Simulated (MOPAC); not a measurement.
# [CH8CoO7]+ (SMILES O=C1[O][Co+](<-[OH2])(<-[OH2])(<-[OH2])(<-[OH2])[O]1): a chain of runs

We compute a structure relaxation (quintet [CH8CoO7]+, PM6), then vibrational wavenumbers (quintet [CH8CoO7]+, PM6), then the charge distribution (quintet [CH8CoO7]+, PM6), then a single-point energy (quartet CH8CoO7, PM6), then a structure relaxation (quartet CH8CoO7, PM6) of CH8CoO7. 

The results are computed with MOPAC 23.2.5.

4 further runs of the same task are left out: 2 that didn't finish, 2 set aside as unsound or not needed.

### Step 1. The system as given

The species is [CH8CoO7]+ (17 atoms), meant as a quintet with charge +1. As SMILES, `O=C1[O][Co+](<-[OH2])(<-[OH2])(<-[OH2])(<-[OH2])[O]1`. The shape comes from GFN2-xTB, which is rough for such elements, and wasn't checked as a minimum. This is one conformer, not always the lowest. The run starts from this shape.

Some bond lengths: Co1–O2 2.229 Å, Co1–O5 2.211 Å, Co1–O8 1.827 Å, O8–C9 1.356 Å, C9–O10 1.198 Å, Co1–O11 2.118 Å, C9–O11 1.284 Å, Co1–O12 2.210 Å, Co1–O15 2.179 Å, O2–H3 0.966 Å, O2–H4 0.967 Å, O5–H6 0.965 Å, O5–H7 0.967 Å, O12–H13 0.964 Å, O12–H14 0.967 Å, O15–H16 0.964 Å. Some angles: O2–Co1–O5 169.5°, O2–Co1–O8 92.8°, O2–Co1–O11 96.5°, O2–Co1–O12 85.0°, O2–Co1–O15 85.3°, O5–Co1–O8 97.7°, O5–Co1–O11 88.2°, O5–Co1–O12 86.4°, O5–Co1–O15 88.9°, O8–Co1–O11 64.5°.

### Step 2. A geometry optimisation at PM6 (run 1)

job.mop

```
PM6 LBFGS QUINTET PRECISE GNORM=0.01 UHF CHARGE=1 CYCLES=300 AUX(PRECISION=6) THREADS=1
optimise of CH8CoO7
O=C1[O][Co+](<-[OH2])(<-[OH2])(<-[OH2])(<-[OH2])[O]1
Co     0.189270    -0.156130    -0.008170
O      0.033420    -0.295480     2.211280
H     -0.622060     0.285770     2.618350
H      0.871000    -0.130520     2.665100
O     -0.018980    -0.198730    -2.208670
H      0.560950    -0.761600    -2.736190
H      0.017920     0.685000    -2.599890
O      1.832540     0.639520     0.066100
C      1.466000     1.941110    -0.032010
O      2.250730     2.846160    -0.038590
O      0.184800     1.959650    -0.114830
O     -1.996970     0.160300     0.053440
H     -2.537290    -0.211890    -0.653050
H     -2.165610     1.112280     0.062440
O     -0.079510    -2.317850     0.017130
H     -0.685730    -2.671120     0.678870
H      0.699520    -2.886470     0.018700
```

Started as:

```sh
mopac job.mop
```

job.out:

```text
MOPAC v23.2.5
PM6 CALCULATION RESULTS
[...]
 *  GNORM      - EXIT WHEN GRADIENT NORM DROPS BELOW 0.010
[...]
           Empirical Formula: C H8 O7 Co  =    17 atoms
      MOLECULAR POINT GROUP   :   C1
[...]
 CYCLE:     1 TIME:   0.035 TIME LEFT:  2.00D  GRAD.:    95.088 HEAT: -146.0467
[...]
 CYCLE:   261 TIME:   0.012 TIME LEFT:  2.00D  GRAD.:     0.008 HEAT: -178.7004
[...]
     HERBERTS TEST WAS SATISFIED IN BFGS
     SCF FIELD WAS ACHIEVED
[...]
          FINAL HEAT OF FORMATION =       -178.70036 KCAL/MOL =    -747.68231 KJ/MOL
          COSMO AREA              =        156.14 SQUARE ANGSTROMS
          COSMO VOLUME            =        155.93 CUBIC ANGSTROMS
          GRADIENT NORM           =          0.00770          =       0.00187 PER ATOM
          IONIZATION POTENTIAL    =          9.928220 EV
          ALPHA SOMO LUMO (EV)    =         -9.928 -5.308
          BETA  SOMO LUMO (EV)    =        -10.416 -6.965
          NO. OF ALPHA ELECTRONS  =         33
          NO. OF BETA  ELECTRONS  =         29
          MOLECULAR WEIGHT        =        191.0032         POINT GROUP:  C1
[...]
 DIPOLE           X         Y         Z       TOTAL
 POINT-CHG.    -3.435   -10.009     1.988    10.766
 HYBRID        -0.134     0.295    -0.176     0.369
 SUM           -3.569    -9.713     1.811    10.505
[...]
                    (S**2)  =    6.017518
[...]
 * JOB ENDED NORMALLY *
[...]
```

Wall time 3.6 s (1 thread of Arm Neoverse N1, shared host).

Steps, from the record of the run:

| step | energy from the first frame kept (eV) | largest force (eV/Å) |
| --- | --- | --- |
| 0 | 0.0000 | 2.1724 |
| 11 | -0.5836 | 0.4373 |
| 22 | -1.0446 | 0.4307 |
| 33 | -1.2513 | 0.1542 |
| 44 | -1.2838 | 0.1034 |
| 55 | -1.3082 | 0.0563 |
| 66 | -1.3132 | 0.0192 |
| 77 | -1.3137 | 0.0179 |
| 88 | -1.3153 | 0.0472 |
| 99 | -1.2001 | 2.5479 |
| 110 | -1.3162 | 0.1092 |
| 121 | -1.3199 | 0.0965 |
| 132 | -1.3268 | 0.2171 |
| 143 | -1.3365 | 0.0840 |
| 154 | -1.3592 | 0.2136 |
| 165 | -1.3856 | 0.2518 |
| 176 | -1.4024 | 0.0873 |
| 187 | -1.4130 | 0.0277 |
| 198 | -1.4153 | 0.0174 |
| 209 | -1.4159 | 0.0191 |
| 220 | -1.4160 | 0.0044 |
| 231 | -1.4160 | 0.0011 |
| 242 | -1.4160 | 0.0004 |
| 253 | -1.4160 | 0.0010 |
| 260 | -1.4160 | 0.0001 |

After the run. Some bond lengths: Co1–O2 2.067 Å, Co1–O5 2.093 Å, Co1–O8 1.841 Å, O8–C9 1.366 Å, C9–O10 1.201 Å, Co1–O11 2.073 Å, C9–O11 1.351 Å, Co1–O12 2.102 Å, Co1–O15 1.972 Å, O2–H3 1.007 Å, O2–H4 1.005 Å, O5–H6 0.990 Å, O5–H7 1.064 Å, O12–H13 1.007 Å, O12–H14 1.050 Å, O15–H16 1.015 Å. Some angles: O2–Co1–O5 136.1°, O2–Co1–O8 109.6°, O2–Co1–O11 119.7°, O2–Co1–O12 71.7°, O2–Co1–O15 70.0°, O5–Co1–O8 113.0°, O5–Co1–O11 70.3°, O5–Co1–O12 74.4°, O5–Co1–O15 72.6°, O8–Co1–O11 67.0°.

### Step 3. Vibrational wavenumbers at PM6 (run 2)

ch8coo7.mop

```
PM6 CHARGE=1 FORCE QUINTET ISOTOPE THERMO(300,900,200) UHF THREADS=1 AUX(PRECISION=6)
CH8CoO7 frequencies

Co     0.679212 1    -0.229148 1     0.100312 1
O      0.176303 1    -0.815611 1     2.017992 1
H     -0.303451 1    -0.068126 1     2.492770 1
H      0.966990 1    -1.032178 1     2.599642 1
O     -0.118434 1    -0.493063 1    -1.816725 1
H      0.510922 1    -0.787007 1    -2.522033 1
H     -0.238650 1     0.551001 1    -1.981029 1
O      1.952456 1     1.098656 1     0.173216 1
C      1.196685 1     2.126029 1    -0.316765 1
O      1.555236 1     3.265659 1    -0.440601 1
O     -0.001609 1     1.587273 1    -0.631214 1
O     -1.402168 1    -0.037835 1     0.323972 1
H     -1.861393 1    -0.104390 1    -0.570194 1
H     -1.330678 1     1.002175 1     0.445907 1
O     -0.184003 1    -2.001360 1     0.060142 1
H     -0.759046 1    -2.041727 1    -0.774688 1
H     -0.838374 1    -2.020349 1     0.850469 1
```

Started as:

```sh
mopac ch8coo7.mop
```

ch8coo7.out:

```text
MOPAC v23.2.5
PM6 CALCULATION RESULTS
[...]
           Empirical Formula: C H8 O7 Co  =    17 atoms
      MOLECULAR POINT GROUP   :   C1
[...]
 DIPOLE           X         Y         Z       TOTAL
 POINT-CHG.     4.644    -4.681     6.238     9.077
 HYBRID        -0.215     0.291     0.074     0.369
 SUM            4.430    -4.390     6.312     8.873
          GRADIENT NORM =   0.00840
[...]
          ZERO POINT ENERGY      59.217 KCAL/MOL
[...]
 FREQUENCY            64.05         Co 1 -- O  2         +12.8% (298.0%)      3.2%
[...]
 FREQUENCY            89.49         O  2 -- H  3         +23.2% (470.2%)     55.5%
[...]
 FREQUENCY          2460.90         O  2 -- H  3         +57.6% ( 77.1%)     98.0%
[...]
 FREQUENCY          2503.75         O  5 -- H  6         +40.3% ( 62.4%)     99.4%
[...]
 FREQUENCY          2524.08         O  5 -- H  6         +54.7% ( 72.1%)     99.5%
[...]
 FREQUENCY          2536.35         O 12 -- H 13         +80.7% ( 87.4%)     99.6%
[...]
           FORCE CONSTANT IN CARTESIAN COORDINATES (Millidynes/A)
    ATOM   CHEMICAL       X               Y               Z
   NUMBER   SYMBOL  FORCE CONSTANT  FORCE CONSTANT  FORCE CONSTANT
      1      Co        4.517845        3.829058        5.776367
      2       O        2.605629        3.789363        2.698097
      3       H        0.677127        3.073148        0.425891
      4       H        0.786503        1.254716        2.146522
      5       O        3.478436        4.032736        1.245650
      6       H        1.951509        2.034642        0.216518
      7       H        1.202187        2.311635        0.244048
      8       O        1.670949        4.604545        4.974517
      9       C        5.137968        9.930228        9.170109
     10       O        3.005140        7.398460        5.027009
[...]
 * JOB ENDED NORMALLY *
[...]
```

Run time: 1.9 s. Hardware: 1 thread of Arm Neoverse N1, shared host.

### Step 4. The charge distribution at PM6 (run 3)

input.mop

```
QUINTET 1SCF DISP UHF CHARGE=1 BONDS ENPART PM6 AUX(PRECISION=6) T=10M THREADS=1


Co 0.679212 1 -0.229148 1 0.100312 1
O 0.176303 1 -0.815611 1 2.017992 1
H -0.303451 1 -0.068126 1 2.492770 1
H 0.966990 1 -1.032178 1 2.599642 1
O -0.118434 1 -0.493063 1 -1.816725 1
H 0.510922 1 -0.787007 1 -2.522033 1
H -0.238650 1 0.551001 1 -1.981029 1
O 1.952456 1 1.098656 1 0.173216 1
C 1.196685 1 2.126029 1 -0.316765 1
O 1.555236 1 3.265659 1 -0.440601 1
O -0.001609 1 1.587273 1 -0.631214 1
O -1.402168 1 -0.037835 1 0.323972 1
H -1.861393 1 -0.104390 1 -0.570194 1
H -1.330678 1 1.002175 1 0.445907 1
O -0.184003 1 -2.001360 1 0.060142 1
H -0.759046 1 -2.041727 1 -0.774688 1
H -0.838374 1 -2.020349 1 0.850469 1
```

Started as:

```sh
mopac input.mop
```

input.out:

```text
MOPAC v23.2.5
PM6 CALCULATION RESULTS
[...]
           Empirical Formula: C H8 O7 Co  =    17 atoms
      MOLECULAR POINT GROUP   :   C1
[...]
     SCF FIELD WAS ACHIEVED
[...]
                              SUM =       -178.70035 KCAL/MOL = FINAL HEAT OF FORMATION
          TOTAL ENERGY            =      -2438.47844 EV
          ELECTRONIC ENERGY       =     -10494.60028 EV
          CORE-CORE REPULSION     =       8056.12184 EV
          COSMO AREA              =        156.14 SQUARE ANGSTROMS
          COSMO VOLUME            =        155.93 CUBIC ANGSTROMS
          IONIZATION POTENTIAL    =          9.927989 EV
          ALPHA SOMO LUMO (EV)    =         -9.928 -5.308
          BETA  SOMO LUMO (EV)    =        -10.416 -6.965
          NO. OF ALPHA ELECTRONS  =         33
          NO. OF BETA  ELECTRONS  =         29
          MOLECULAR WEIGHT        =        191.0032         POINT GROUP:  C1
[...]
 DIPOLE           X         Y         Z       TOTAL
 POINT-CHG.    -3.435   -10.009     1.988    10.767
 HYBRID        -0.134     0.295    -0.176     0.369
 SUM           -3.569    -9.714     1.811    10.506
[...]
                    (S**2)  =    6.017470
[...]
 * JOB ENDED NORMALLY *
[...]
```

Wall time 0.06 s (1 thread of Arm Neoverse N1, shared host).

Atomic charges (e):

| atom | program's own |
| --- | --- |
| Co1 | +1.928 |
| O2 | -0.537 |
| H3 | +0.302 |
| H4 | +0.294 |
| O5 | -0.610 |
| H6 | +0.300 |
| H7 | +0.361 |
| O8 | -0.708 |
| C9 | +0.726 |
| O10 | -0.442 |
| O11 | -0.783 |
| O12 | -0.576 |
| H13 | +0.296 |
| H14 | +0.361 |
| O15 | -0.548 |
| H16 | +0.313 |
| H17 | +0.321 |

### Step 5. Quartet neutral CH8CoO7: the energy at PM6 (run 4)

calc.mop

```
PM6 DISP 1SCF QUARTET CHARGE=0 AUX(PRECISION=9) THREADS=1
CH8CoO7, PM6

Co     0.679212 +1    -0.229148 +1     0.100312 +1
O      0.176303 +1    -0.815611 +1     2.017992 +1
H     -0.303451 +1    -0.068126 +1     2.492770 +1
H      0.966990 +1    -1.032178 +1     2.599642 +1
O     -0.118434 +1    -0.493063 +1    -1.816725 +1
H      0.510922 +1    -0.787007 +1    -2.522033 +1
H     -0.238650 +1     0.551001 +1    -1.981029 +1
O      1.952456 +1     1.098656 +1     0.173216 +1
C      1.196685 +1     2.126029 +1    -0.316765 +1
O      1.555236 +1     3.265659 +1    -0.440601 +1
O     -0.001609 +1     1.587273 +1    -0.631214 +1
O     -1.402168 +1    -0.037835 +1     0.323972 +1
H     -1.861393 +1    -0.104390 +1    -0.570194 +1
H     -1.330678 +1     1.002175 +1     0.445907 +1
O     -0.184003 +1    -2.001360 +1     0.060142 +1
H     -0.759046 +1    -2.041727 +1    -0.774688 +1
H     -0.838374 +1    -2.020349 +1     0.850469 +1
```

Started as:

```sh
mopac calc.mop
```

calc.out:

```text
MOPAC v23.2.5
PM6 CALCULATION RESULTS
[...]
           Empirical Formula: C H8 O7 Co  =    17 atoms
      MOLECULAR POINT GROUP   :   C1
[...]
     SCF FIELD WAS ACHIEVED
[...]
                              SUM =       -348.31992 KCAL/MOL = FINAL HEAT OF FORMATION
          TOTAL ENERGY            =      -2445.83384 EV
          ELECTRONIC ENERGY       =     -10501.95568 EV
          CORE-CORE REPULSION     =       8056.12184 EV
          COSMO AREA              =        156.14 SQUARE ANGSTROMS
          COSMO VOLUME            =        155.93 CUBIC ANGSTROMS
          IONIZATION POTENTIAL    =          7.767567 EV
          ALPHA SOMO LUMO (EV)    =         -7.916 -2.987
          BETA  SOMO LUMO (EV)    =         -7.768 -4.355
          NO. OF ALPHA ELECTRONS  =         33
          NO. OF BETA  ELECTRONS  =         30
          MOLECULAR WEIGHT        =        191.0032         POINT GROUP:  C1
[...]
 DIPOLE           X         Y         Z       TOTAL
 POINT-CHG.    -5.632    -7.299     1.106     9.286
 HYBRID        -0.138     0.244    -0.156     0.321
 SUM           -5.770    -7.055     0.949     9.163
[...]
                    (S**2)  =    3.773828
[...]
 * JOB ENDED NORMALLY *
[...]
```

Wall time 0.06 s (1 thread of Arm Neoverse N1, shared host).

### Step 6. Quartet neutral CH8CoO7: a geometry optimisation at PM6 (run 5)

run.mop

```
PM6 EF GNORM=0.01 QUARTET CYCLES=200 AUX(PRECISION=6) THREADS=1
CH8CoO7 optimise

Co     0.679212 1    -0.229148 1     0.100312 1
O      0.176303 1    -0.815611 1     2.017992 1
H     -0.303451 1    -0.068126 1     2.492770 1
H      0.966990 1    -1.032178 1     2.599642 1
O     -0.118434 1    -0.493063 1    -1.816725 1
H      0.510922 1    -0.787007 1    -2.522033 1
H     -0.238650 1     0.551001 1    -1.981029 1
O      1.952456 1     1.098656 1     0.173216 1
C      1.196685 1     2.126029 1    -0.316765 1
O      1.555236 1     3.265659 1    -0.440601 1
O     -0.001609 1     1.587273 1    -0.631214 1
O     -1.402168 1    -0.037835 1     0.323972 1
H     -1.861393 1    -0.104390 1    -0.570194 1
H     -1.330678 1     1.002175 1     0.445907 1
O     -0.184003 1    -2.001360 1     0.060142 1
H     -0.759046 1    -2.041727 1    -0.774688 1
H     -0.838374 1    -2.020349 1     0.850469 1
```

Started as:

```sh
mopac run.mop
```

run.out:

```text
MOPAC v23.2.5
PM6 CALCULATION RESULTS
[...]
 *  GNORM      - EXIT WHEN GRADIENT NORM DROPS BELOW 0.010
[...]
           Empirical Formula: C H8 O7 Co  =    17 atoms
      MOLECULAR POINT GROUP   :   C1
[...]
 CYCLE:     1 TIME:   0.027 TIME LEFT:  2.00D  GRAD.:    79.574 HEAT: -348.3199
[...]
 CYCLE:   166 TIME:   0.012 TIME LEFT:  2.00D  GRAD.:     0.015 HEAT: -368.6291
[...]
     SCF FIELD WAS ACHIEVED
[...]
          FINAL HEAT OF FORMATION =       -368.62915 KCAL/MOL =   -1542.34435 KJ/MOL
          COSMO AREA              =        157.29 SQUARE ANGSTROMS
          COSMO VOLUME            =        155.48 CUBIC ANGSTROMS
          GRADIENT NORM           =          0.01542          =       0.00374 PER ATOM
          IONIZATION POTENTIAL    =          7.882876 EV
          ALPHA SOMO LUMO (EV)    =         -7.883 -3.494
          BETA  SOMO LUMO (EV)    =         -8.696 -4.271
          NO. OF ALPHA ELECTRONS  =         33
          NO. OF BETA  ELECTRONS  =         30
          MOLECULAR WEIGHT        =        191.0032         POINT GROUP:  C1
[...]
 DIPOLE           X         Y         Z       TOTAL
 POINT-CHG.    -3.760    -6.467     0.842     7.528
 HYBRID         0.397     0.241    -0.086     0.472
 SUM           -3.363    -6.227     0.756     7.117
[...]
                    (S**2)  =    3.771901
[...]
 * JOB ENDED NORMALLY *
[...]
```

Wall time 2 s (1 thread of Arm Neoverse N1, shared host).

Steps, from the record of the run:

| step | energy from the first frame kept (eV) | largest force (eV/Å) |
| --- | --- | --- |
| 0 | 0.0000 | 1.9376 |
| 7 | -0.2342 | 0.4426 |
| 14 | -0.2781 | 0.2177 |
| 21 | -0.3512 | 0.3483 |
| 28 | -0.5058 | 0.2867 |
| 35 | -0.6076 | 0.1965 |
| 42 | -0.6654 | 0.2773 |
| 49 | -0.6772 | 0.0724 |
| 56 | -0.6861 | 0.0666 |
| 63 | -0.6930 | 0.0785 |
| 70 | -0.6987 | 0.0465 |
| 77 | -0.7013 | 0.0363 |
| 84 | -0.7041 | 0.0205 |
| 91 | -0.7052 | 0.0495 |
| 98 | -0.7269 | 0.5182 |
| 105 | -0.8213 | 0.1261 |
| 112 | -0.8513 | 0.2086 |
| 119 | -0.8742 | 0.0545 |
| 126 | -0.8800 | 0.0242 |
| 133 | -0.8805 | 0.0166 |
| 140 | -0.8807 | 0.0062 |
| 147 | -0.8807 | 0.0016 |
| 154 | -0.8807 | 0.0015 |
| 161 | -0.8807 | 0.0004 |
| 165 | -0.8807 | 0.0003 |

After the run. Some bond lengths: Co1–O2 2.129 Å, Co1–O5 2.134 Å, Co1–O8 1.924 Å, O8–C9 1.345 Å, C9–O10 1.206 Å, Co1–O11 2.076 Å, C9–O11 1.369 Å, Co1–O12 2.083 Å, Co1–O15 1.994 Å, O2–H3 1.030 Å, O2–H4 0.990 Å, O5–H6 0.987 Å, O5–H7 1.036 Å, O12–H13 1.054 Å, O12–H14 1.021 Å, O15–H16 1.017 Å. Some angles: O2–Co1–O5 177.4°, O2–Co1–O8 71.0°, O2–Co1–O11 107.0°, O2–Co1–O12 71.5°, O2–Co1–O15 108.6°, O5–Co1–O8 109.4°, O5–Co1–O11 71.0°, O5–Co1–O12 106.0°, O5–Co1–O15 71.1°, O8–Co1–O11 66.2°.

### Step 7. Results

| quantity | value |
| --- | --- |
| run 1, PM6: HOMO energy (over α and β) | -9.93 eV |
| run 1, PM6: LUMO energy (over α and β) | -6.96 eV |
| run 1, PM6: heat of formation | -178.7 kcal/mol |
| run 1, PM6: ⟨S²⟩ | 6.018 |
| run 2, PM6: lowest harmonic wavenumber | 64 cm⁻¹ |
| run 2, PM6: highest harmonic wavenumber | 2536 cm⁻¹ |
| run 2, PM6: zero-point energy | 247.8 kJ/mol |
| run 3, PM6: total energy | -89.61243 Eh |
| run 3, PM6: ⟨S²⟩ | 6.017 |
| quartet neutral CH8CoO7, run 4: total energy | -89.88274 Eh |
| quartet neutral CH8CoO7, run 4: dipole moment | 9.16 D |
| quartet neutral CH8CoO7, run 4: HOMO energy (over α and β) | -7.77 eV |
| quartet neutral CH8CoO7, run 4: LUMO energy (over α and β) | -4.36 eV |
| quartet neutral CH8CoO7, run 4: heat of formation | -348.3 kcal/mol |
| quartet neutral CH8CoO7, run 4: ⟨S²⟩ | 3.774 |
| quartet neutral CH8CoO7, run 5: dipole moment | 7.12 D |
| quartet neutral CH8CoO7, run 5: HOMO energy (over α and β) | -7.88 eV |
| quartet neutral CH8CoO7, run 5: LUMO energy (over α and β) | -4.27 eV |
| quartet neutral CH8CoO7, run 5: heat of formation | -368.6 kcal/mol |
| quartet neutral CH8CoO7, run 5: ⟨S²⟩ | 3.772 |
| vertical electron affinity (to the quartet neutral) | 7.355 eV |
| adiabatic electron affinity (to the quartet neutral, no zero-point term) | 8.236 eV |

What this shows: At fixed nuclei the extra electron is bound by 7.36 eV (710 kJ/mol). The adiabatic electron affinity (to the quartet neutral, no zero-point term) is 8.24 eV (190 kcal/mol). The optimisation (run 1, PM6) took 260 steps and changed the energy by -1.416 eV. All 45 modes (run 2, PM6) are real, so the shape is a minimum at this level. The optimisation (quartet neutral CH8CoO7, run 5) took 165 steps and changed the energy by -0.881 eV.
